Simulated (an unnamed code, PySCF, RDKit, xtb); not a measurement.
# C5H7F3Si: which of the isomers drawn lies lowest?

A sample of isomers of C5H7F3Si is drawn. Aim: find which of them has the lowest free energy at 298.15 K, then its properties. The sample is small against all isomers, and the most stable one of this formula need not be in it.

Plan: many cheap relaxations first (GFN2-xTB), then density-functional screening, relaxation at PBE0-D3(BJ)/def2-SVP, vibrations (at GFN2-xTB) and a final energy. The numbers are computed, not measured.

## Step 1: Possible bonding patterns

Isomers were taken from a list of plausible structures; this is a sample, not all of them. That gives 14 candidates.

| label | SMILES | spin |
| --- | --- | --- |
| c044 | FC(F)=C(F)[C@@H]1CC[SiH2]1 | singlet |
| c052 | C=C(C[SiH3])C(F)=C(F)F | singlet |
| c124 | FC(F)C1=CC[Si@H](F)C1 | singlet |
| c208 | C=C1[C@@H](F)C[C@H](F)[Si@H]1F | singlet |
| c218 | C/C=C/[SiH2]C(F)=C(F)F | singlet |
| c271 | FC(F)=C(F)[SiH]1CCC1 | singlet |
| c517 | CC#CCC(F)(F)[SiH2]F | singlet |
| c559 | C=C[SiH](C=C)C(F)(F)F | singlet |
| c588 | C=CC[SiH2]C(F)=C(F)F | singlet |
| c675 | FC(F)(F)[C@@H]1C=CC[SiH2]1 | singlet |
| c676 | F[SiH2]CC1=C(C(F)F)C1 | singlet |
| c950 | C/C(=C1/C[SiH2]1)C(F)(F)F | singlet |
| c951 | FC(F)=C(F)C1C[SiH2]C1 | singlet |
| c962 | C=C1[SiH2][C@]1(F)CC(F)F | singlet |

Candidates are built by distance geometry, with a force field where one applies, in up to four conformers (letters a to d).

## Step 2: First filter: tight binding

All 35 starts are relaxed the same way. One of them, c044a (taken from a list of plausible isomers, embedded by distance geometry and MMFF94), in full:

Contents of start.xyz:

```xyz
16
c044a
C     -2.021123     0.201066    -2.257647
C     -0.769000    -0.291927    -2.032324
C      0.076930     0.225343    -1.022361
C      1.559619    -0.179737    -1.083311
C      1.853087    -0.192204     0.401577
F     -2.868476    -0.348667    -3.237276
F     -2.487595     1.222166    -1.533602
F     -0.412222    -1.372224    -2.838987
Si    -0.005426    -0.673189     0.662481
H     -0.041724     1.340792    -0.892455
H      2.207959     0.490047    -1.667080
H      1.718628    -1.179412    -1.591426
H      2.112431     0.791453     0.830267
H      2.563672    -0.873763     0.775246
H     -0.679153     0.083168     1.735518
H     -0.242783    -2.133082     0.582750
```

Run with:

```bash
xtb start.xyz --gfn 2 --opt
```

Standard output, shortened:

```text
* xtb version 6.7.1
[...]
          :  # basis functions                  49          :
[...]
          :  # electrons                        52          :
[...]
          :  Hamiltonian                  GFN2-xTB          :
[...]
          :  net charge                          0          :
          :  unpaired electrons                  0          :
[...]
   *** convergence criteria satisfied after 13 iterations ***
[...]
   *** GEOMETRY OPTIMIZATION CONVERGED AFTER 23 ITERATIONS ***
[...]
   *** convergence criteria satisfied after 3 iterations ***
[...]
         ::                     SUMMARY                     ::
         :::::::::::::::::::::::::::::::::::::::::::::::::::::
         :: total energy             -30.151078257109 Eh    ::
         :: gradient norm              0.000975461911 Eh/a0 ::
         :: HOMO-LUMO gap              4.169437590403 eV    ::
         ::.................................................::
         :: SCC energy               -30.401781636661 Eh    ::
         :: -> isotropic ES            0.047138540276 Eh    ::
         :: -> anisotropic ES          0.002047147784 Eh    ::
         :: -> anisotropic XC         -0.008296233787 Eh    ::
         :: -> dispersion             -0.011500516651 Eh    ::
         :: repulsion energy           0.250703379552 Eh    ::
         :: add. restraining           0.000000000000 Eh    ::
         :: total charge              -0.000000000000 e     ::
         :::::::::::::::::::::::::::::::::::::::::::::::::::::
[...]
        26        2.0000           -0.3936397             -10.7115 (HOMO)
        27                         -0.2404157              -6.5420 (LUMO)
[...]
          | TOTAL ENERGY              -30.151078257109 Eh   |
          | GRADIENT NORM               0.000975461911 Eh/α |
          | HOMO-LUMO GAP               4.169437590403 eV   |
           -------------------------------------------------
[...]
```

## Step 3: What the search left

35 of the 35 relaxations converged; 2 ended on a minimum already found. 33 distinct structures remain, the lowest 22 here:

| label | start | SMILES after | spin | energy (kcal/mol) |
| --- | --- | --- | --- | --- |
| c124a | drawn | FC(F)C1=CC[Si@H](F)C1 | singlet | 0.0 |
| c124c | drawn | FC(F)C1=CC[Si@H](F)C1 | singlet | 0.1 |
| c124b | drawn | FC(F)C1=CC[Si@H](F)C1 | singlet | 0.3 |
| c208a | drawn | C=C1[C@@H](F)C[C@H](F)[Si@H]1F | singlet | 8.0 |
| c208b | drawn | C=C1[C@@H](F)C[C@H](F)[Si@H]1F | singlet | 8.9 |
| c517a | drawn | CC#CCC(F)(F)[SiH2]F | singlet | 20.7 |
| c517b | drawn | CC#CCC(F)(F)[SiH2]F | singlet | 21.7 |
| c517c | drawn | CC#CCC(F)(F)[SiH2]F | singlet | 22.0 |
| c675a | drawn | FC(F)(F)[C@@H]1C=CC[SiH2]1 | singlet | 32.0 |
| c676d | drawn | F[SiH2]CC1=C(C(F)F)C1 | singlet | 37.9 |
| c676a | drawn | F[SiH2]CC1=C(C(F)F)C1 | singlet | 37.9 |
| c676c | drawn | F[SiH2]CC1=C(C(F)F)C1 | singlet | 38.0 |
| c676b | drawn | F[SiH2]CC1=C(C(F)F)C1 | singlet | 38.9 |
| c044a | drawn | FC(F)=C(F)[C@@H]1CC[SiH2]1 | singlet | 58.3 |
| c044c | drawn | FC(F)=C(F)[C@@H]1CC[SiH2]1 | singlet | 58.5 |
| c951b | drawn | FC(F)=C(F)C1C[SiH2]C1 | singlet | 59.6 |
| c951a | drawn | FC(F)=C(F)C1C[SiH2]C1 | singlet | 59.7 |
| c052a | drawn | C=C(C[SiH3])C(F)=C(F)F | singlet | 62.2 |
| c052b | drawn | C=C(C[SiH3])C(F)=C(F)F | singlet | 64.2 |
| c271b | drawn | FC(F)=C(F)[SiH]1CCC1 | singlet | 67.9 |
| c950a | drawn | C/C(=C1/C[SiH2]1)C(F)(F)F | singlet | 67.9 |
| c271a | drawn | FC(F)=C(F)[SiH]1CCC1 | singlet | 68.8 |

## Step 4: Single points on the low minima

A choice of the minima (the low ones first, few conformers of a pattern, up to a cap) and the lowest that fell apart get a single point at r2SCAN-D4/def2-SVP on the tight-binding geometry, and one at HF/STO-3G for comparison. The lowest singlets are also tried as triplets at the same geometry (label ending in t). Within 30 kcal/mol but not screened, among others: c124b, c517c. The first, c124a:

Contents of input.yaml:

```yaml
crystal:
  periodic: [false, false, false]
  atoms:
    - symbol: C
      position_ang: [-1.948263, 0.164265, -0.179876]
    - symbol: C
      position_ang: [-0.522981, -0.112643, -0.553405]
    - symbol: C
      position_ang: [0.240097, -1.015164, 0.047948]
    - symbol: C
      position_ang: [1.648644, -1.197030, -0.429331]
    - symbol: C
      position_ang: [0.040831, 0.684417, -1.698208]
    - symbol: F
      position_ang: [-2.791794, -0.204136, -1.188290]
    - symbol: F
      position_ang: [-2.346322, -0.534790, 0.910438]
    - symbol: F
      position_ang: [2.883938, 1.187945, -1.528959]
    - symbol: Si
      position_ang: [1.816006, 0.023630, -1.880129]
    - symbol: H
      position_ang: [-2.140527, 1.232247, 0.019906]
    - symbol: H
      position_ang: [-0.114706, -1.613226, 0.873628]
    - symbol: H
      position_ang: [1.807401, -2.239506, -0.705851]
    - symbol: H
      position_ang: [2.344338, -0.990729, 0.386210]
    - symbol: H
      position_ang: [2.228128, -0.482016, -3.175625]
    - symbol: H
      position_ang: [-0.578758, 0.540399, -2.583608]
    - symbol: H
      position_ang: [0.005701, 1.750586, -1.466058]
basis:
  gaussian: {orbitals: def2-SVP}
hamiltonian: {xc: r2scan, dispersion: d4}
scf: {lower_state_search: "off"}
```

Run with:

```bash
dft run input.yaml --threads 4 --pin off --max-ram 7830MiB --events-out events.jsonl --progress --plain --runs-dir runs
```

Standard output, shortened:

```text
Warning: RAYON_NUM_THREADS=4 ignored (pool sized by the plan → 4); use --threads N
Functional definition: r2SCAN
  name "r2SCAN"
[...]
1836 factors; their error is unknown
[...]
mean field -21308.81013740 eV, -783.0843289191 hartree, gradient 6.0e-6 eV, S^2 0.000000; 0 other end points of the search recorded, 0 dependent functions left out
reference -21308.81014788 eV, -783.0843293041 hartree; 39, 39 occupied and 126, 126 virtual orbitals, 1836 factors
Total energy: -21308.92091106 eV, -783.0883997761 hartree
Checks for a lower state left out: stability, starts, cluster_reference, orbital_swaps, neighbouring_geometries, increment
```

Run time: 2.9 s. Hardware: 4 threads of Arm Neoverse V1, shared host; peak memory 0.23 GiB.

Relative energies in kcal/mol, each column from its lowest structure that stays in one piece:

```
 label                          SMILES     spin  GFN2-xTB  HF/STO-3G  r2SCAN-D4/def2-SVP
 c124c           FC(F)C1=CC[Si@H](F)C1  singlet       0.1        0.0                 0.0
 c124a           FC(F)C1=CC[Si@H](F)C1  singlet       0.0        0.2                 0.8
 c208a  C=C1[C@@H](F)C[C@H](F)[Si@H]1F  singlet       8.0       15.6                19.1
 c208b  C=C1[C@@H](F)C[C@H](F)[Si@H]1F  singlet       8.9       15.4                21.4
 c517a             CC#CCC(F)(F)[SiH2]F  singlet      20.7       53.0                47.0
 c517b             CC#CCC(F)(F)[SiH2]F  singlet      21.7       53.2                47.7
c124ct           FC(F)C1=CC[Si@H](F)C1  triplet         –          –                96.1
c208at  C=C1[C@@H](F)C[C@H](F)[Si@H]1F  triplet         –          –               106.9
```

Measured from c124c, GFN2-xTB misplaces c517a by 26 kcal/mol against r2SCAN-D4/def2-SVP, so minima dropped on its energies alone could hide the lowest isomer.

## Step 5: Relaxing the best candidates

3 candidates are relaxed at PBE0-D3(BJ)/def2-SVP (chosen among the lowest in one piece, one conformer a pattern). The first, c124c:

Contents of input.yaml:

```yaml
crystal:
  periodic: [false, false, false]
  atoms:
    - {symbol: C, position_ang: [0.112591, -1.983462, 1.448498]}
    - {symbol: C, position_ang: [0.123789, -1.059187, 0.270718]}
    - {symbol: C, position_ang: [-0.889651, -0.956941, -0.579233]}
    - {symbol: C, position_ang: [-0.773274, 0.002973, -1.723195]}
    - {symbol: C, position_ang: [1.349962, -0.214806, 0.057580]}
    - {symbol: F, position_ang: [1.157029, -2.854360, 1.405735]}
    - {symbol: F, position_ang: [0.262391, -1.294147, 2.613998]}
    - {symbol: F, position_ang: [1.917700, 0.370650, -2.729840]}
    - {symbol: Si, position_ang: [0.948596, 0.789565, -1.504697]}
    - {symbol: H, position_ang: [-0.811200, -2.576359, 1.531186]}
    - {symbol: H, position_ang: [-1.791996, -1.542421, -0.478841]}
    - {symbol: H, position_ang: [-1.596118, 0.716996, -1.684452]}
    - {symbol: H, position_ang: [-0.879802, -0.533982, -2.666999]}
    - {symbol: H, position_ang: [1.038599, 2.235761, -1.440387]}
    - {symbol: H, position_ang: [1.531708, 0.392194, 0.945225]}
    - {symbol: H, position_ang: [2.223020, -0.859888, -0.057551]}
basis:
  gaussian: {orbitals: def2-SVP}
hamiltonian: {xc: pbe0, dispersion: d3bj}
scf: {lower_state_search: off}
relax: {f_tol: 0.006}
```

Run with:

```bash
dft run input.yaml --threads 4 --pin off --max-ram 7830MiB --events-out events.jsonl --progress --plain --runs-dir runs
```

Standard output:

```text
Warning: RAYON_NUM_THREADS=4 ignored (pool sized by the plan → 4); use --threads N
The last accepted step is kept in runs//last_step.txt (removed where the run ends without a failure and the disk answers)
Functional definition: PBE0
  name "PBE0"
  parameter a = 0.25
  parameter kappa = 0.804
  parameter beta = 0.06672455060314922
  exchange = (1 - a)*pbe_x(kappa = kappa, mu = beta*pi^2/3) + a*exact_x
  correlation = pbe_c(beta = beta)
these checks for a lower state are left out or cut short: stability, starts, cluster_reference, orbital_swaps, neighbouring_geometries, increment
1805 factors; integrals over basis functions are off by at most 5.9e-4 eV
mean field evaluation 1: about -21290.7656 eV, gradient 6.1e1 eV
mean field evaluation 2: about -21287.9891 eV, gradient 7.0e1 eV
mean field evaluation 4: about -21298.8728 eV, gradient 2.8e0 eV
mean field evaluation 8: about -21298.9388 eV, gradient 1.2e-1 eV
mean field evaluation 16: about -21298.9388 eV, gradient 1.2e-5 eV
mean field -21298.93881616 eV, -782.7215645547 hartree, gradient 2.0e-6 eV, S^2 0.000000; 0 other end points of the search recorded, 0 dependent functions left out
the calculation of the forces begins
reference -21298.93884413 eV, -782.7215655824 hartree; 39, 39 occupied and 126, 126 virtual orbitals, 1805 factors
relax step   1: F+E_penalty+E_count = -21299.30616893 eV  Δ(F+E_penalty+E_count) = +0.000e0 eV  max|allowed force component| = 1.268e0 eV/Å  Δτ_max = 0.0000 Å  (16 SCF iters, accepted)
these checks for a lower state are left out or cut short: stability, starts, cluster_reference, orbital_swaps, neighbouring_geometries, increment
1805 factors; integrals over basis functions are off by at most 6.4e-4 eV
mean field -21299.01873110 eV, -782.7245013745 hartree, gradient 1.7e-6 eV, S^2 0.000000; 0 other end points of the search recorded, 0 dependent functions left out
the calculation of the forces begins
reference -21299.01875926 eV, -782.7245024095 hartree; 39, 39 occupied and 126, 126 virtual orbitals, 1805 factors
relax step   2: F+E_penalty+E_count = -21299.38567756 eV  Δ(F+E_penalty+E_count) = -7.951e-2 eV  max|allowed force component| = 2.680e-1 eV/Å  Δτ_max = 0.0513 Å  (20 SCF iters, accepted)
these checks for a lower state are left out or cut short: stability, starts, cluster_reference, orbital_swaps, neighbouring_geometries, increment
1805 factors; integrals over basis functions are off by at most 6.7e-4 eV
mean field evaluation 32: about -21299.0269 eV, gradient 1.8e-6 eV
mean field -21299.02686233 eV, -782.7248001917 hartree, gradient 1.8e-6 eV, S^2 0.000000; 0 other end points of the search recorded, 0 dependent functions left out
the calculation of the forces begins
reference -21299.02689048 eV, -782.7248012260 hartree; 39, 39 occupied and 126, 126 virtual orbitals, 1805 factors
relax step   3: F+E_penalty+E_count = -21299.39378110 eV  Δ(F+E_penalty+E_count) = -8.104e-3 eV  max|allowed force component| = 1.244e-1 eV/Å  Δτ_max = 0.0228 Å  (20 SCF iters, accepted)
[... from here on, the SCF cycles and remarks between the steps are left out ...]
relax step   4: F+E_penalty+E_count = -21299.39461300 eV  Δ(F+E_penalty+E_count) = -8.319e-4 eV  max|allowed force component| = 3.128e-2 eV/Å  Δτ_max = 0.0080 Å  (14 SCF iters, accepted)
relax step   5: F+E_penalty+E_count = -21299.39519043 eV  Δ(F+E_penalty+E_count) = -5.774e-4 eV  max|allowed force component| = 1.854e-2 eV/Å  Δτ_max = 0.0215 Å  (20 SCF iters, accepted)
relax step   6: F+E_penalty+E_count = -21299.39569510 eV  Δ(F+E_penalty+E_count) = -5.047e-4 eV  max|allowed force component| = 3.853e-2 eV/Å  Δτ_max = 0.0285 Å  (20 SCF iters, accepted)
relax step   7: F+E_penalty+E_count = -21299.39639222 eV  Δ(F+E_penalty+E_count) = -6.971e-4 eV  max|allowed force component| = 7.231e-2 eV/Å  Δτ_max = 0.0784 Å  (19 SCF iters, accepted)
relax step   8: F+E_penalty+E_count = -21299.39674193 eV  Δ(F+E_penalty+E_count) = -3.497e-4 eV  max|allowed force component| = 4.796e-2 eV/Å  Δτ_max = 0.0071 Å  (13 SCF iters, accepted)
relax step   9: F+E_penalty+E_count = -21299.39700823 eV  Δ(F+E_penalty+E_count) = -2.663e-4 eV  max|allowed force component| = 8.459e-3 eV/Å  Δτ_max = 0.0126 Å  (20 SCF iters, accepted)
relax step  10: F+E_penalty+E_count = -21299.39709116 eV  Δ(F+E_penalty+E_count) = -8.292e-5 eV  max|allowed force component| = 5.520e-3 eV/Å  Δτ_max = 0.0253 Å  (20 SCF iters, accepted)
relax step  11: F+E_penalty+E_count = -21299.39708599 eV  Δ(F+E_penalty+E_count) = +5.165e-6 eV  max|allowed force component| = 1.356e-2 eV/Å  Δτ_max = 0.0089 Å  (14 SCF iters, rejected (line search))
these checks for a lower state are left out or cut short: stability, starts, cluster_reference, orbital_swaps, neighbouring_geometries, increment
1805 factors; integrals over basis functions are off by at most 6.6e-4 eV
mean field -21299.02980178 eV, -782.7249082144 hartree, gradient 8.7e-7 eV, S^2 0.000000; 0 other end points of the search recorded, 0 dependent functions left out
the calculation of the forces begins
reference -21299.02983022 eV, -782.7249092598 hartree; 39, 39 occupied and 126, 126 virtual orbitals, 1805 factors
relax step  12: F+E_penalty+E_count = -21299.39710678 eV  Δ(F+E_penalty+E_count) = -1.562e-5 eV  max|allowed force component| = 3.776e-3 eV/Å  Δτ_max = 0.0043 Å  (14 SCF iters, accepted)
Total energy: -21299.39713522 eV, -782.7384074696 hartree
Atom 0 at     0.130356    -2.019057     1.420274 Å, force     0.002111    -0.000250    -0.000206 eV/Å
Atom 1 at     0.142016    -1.055700     0.280286 Å, force     0.000389     0.000165     0.000382 eV/Å
Atom 2 at    -0.880665    -0.963345    -0.585903 Å, force    -0.002795     0.003776     0.001245 eV/Å
Atom 3 at    -0.803688     0.040088    -1.702736 Å, force     0.000104    -0.001144    -0.002597 eV/Å
Atom 4 at     1.338591    -0.154900     0.108169 Å, force     0.001487    -0.000623     0.000303 eV/Å
Atom 5 at     1.201544    -2.846192     1.346812 Å, force    -0.000171     0.000134     0.001012 eV/Å
Atom 6 at     0.231759    -1.351294     2.596582 Å, force    -0.000877    -0.000497    -0.001286 eV/Å
Atom 7 at     1.902826     0.131419    -2.714428 Å, force    -0.000243     0.000795    -0.000023 eV/Å
Atom 8 at     0.952508     0.705227    -1.519618 Å, force     0.000143    -0.002321     0.000567 eV/Å
Atom 9 at    -0.784724    -2.635778     1.447796 Å, force     0.000021     0.000193    -0.000208 eV/Å
Atom 10 at    -1.762823    -1.606131    -0.482058 Å, force     0.000969    -0.000199    -0.000403 eV/Å
Atom 11 at    -1.573244     0.824659    -1.591920 Å, force    -0.000236    -0.000977     0.000667 eV/Å
Atom 12 at    -0.979962    -0.423162    -2.688671 Å, force    -0.000167     0.001018     0.000100 eV/Å
Atom 13 at     1.101613     2.185299    -1.540566 Å, force    -0.000245    -0.000596    -0.000058 eV/Å
Atom 14 at     1.433322     0.539600     0.960294 Å, force    -0.000000    -0.000296     0.000303 eV/Å
Atom 15 at     2.273913    -0.738147     0.073432 Å, force    -0.000489     0.000821     0.000202 eV/Å
Dipole moment:    -0.476247     0.179951    -0.101195 e Å
Checks for a lower state left out: stability, starts, cluster_reference, orbital_swaps, neighbouring_geometries, increment
```

Run time: 41 s. Hardware: 4 threads of Arm Neoverse V1, shared host; peak memory 0.48 GiB.

Energy change by step (eV): 0.0000, -0.0795, -0.0876, -0.0884, -0.0890, -0.0895, -0.0902, -0.0906, -0.0908, -0.0909, -0.0909, -0.0909.

After the run. Bond lengths: C1–C2 1.493 Å, C2–C3 1.343 Å, C3–C4 1.503 Å, C2–C5 1.508 Å, C1–F6 1.355 Å, C1–F7 1.356 Å, C4–Si9 1.887 Å, C5–Si9 1.881 Å, F8–Si9 1.631 Å, C1–H10 1.104 Å, C3–H11 1.096 Å, C4–H12 1.105 Å, C4–H13 1.104 Å, Si9–H14 1.488 Å, C5–H15 1.103 Å, C5–H16 1.103 Å. Some angles: C1–C2–C3 122.1°, C1–C2–C5 118.6°, C3–C2–C5 119.3°, C2–C1–F6 110.3°, C2–C1–F7 110.1°, F6–C1–F7 106.8°, C2–C3–C4 119.1°, C3–C4–Si9 102.2°, C2–C5–Si9 102.1°, C4–Si9–C5 96.5°.

(Part 1 of 3 ends here.)
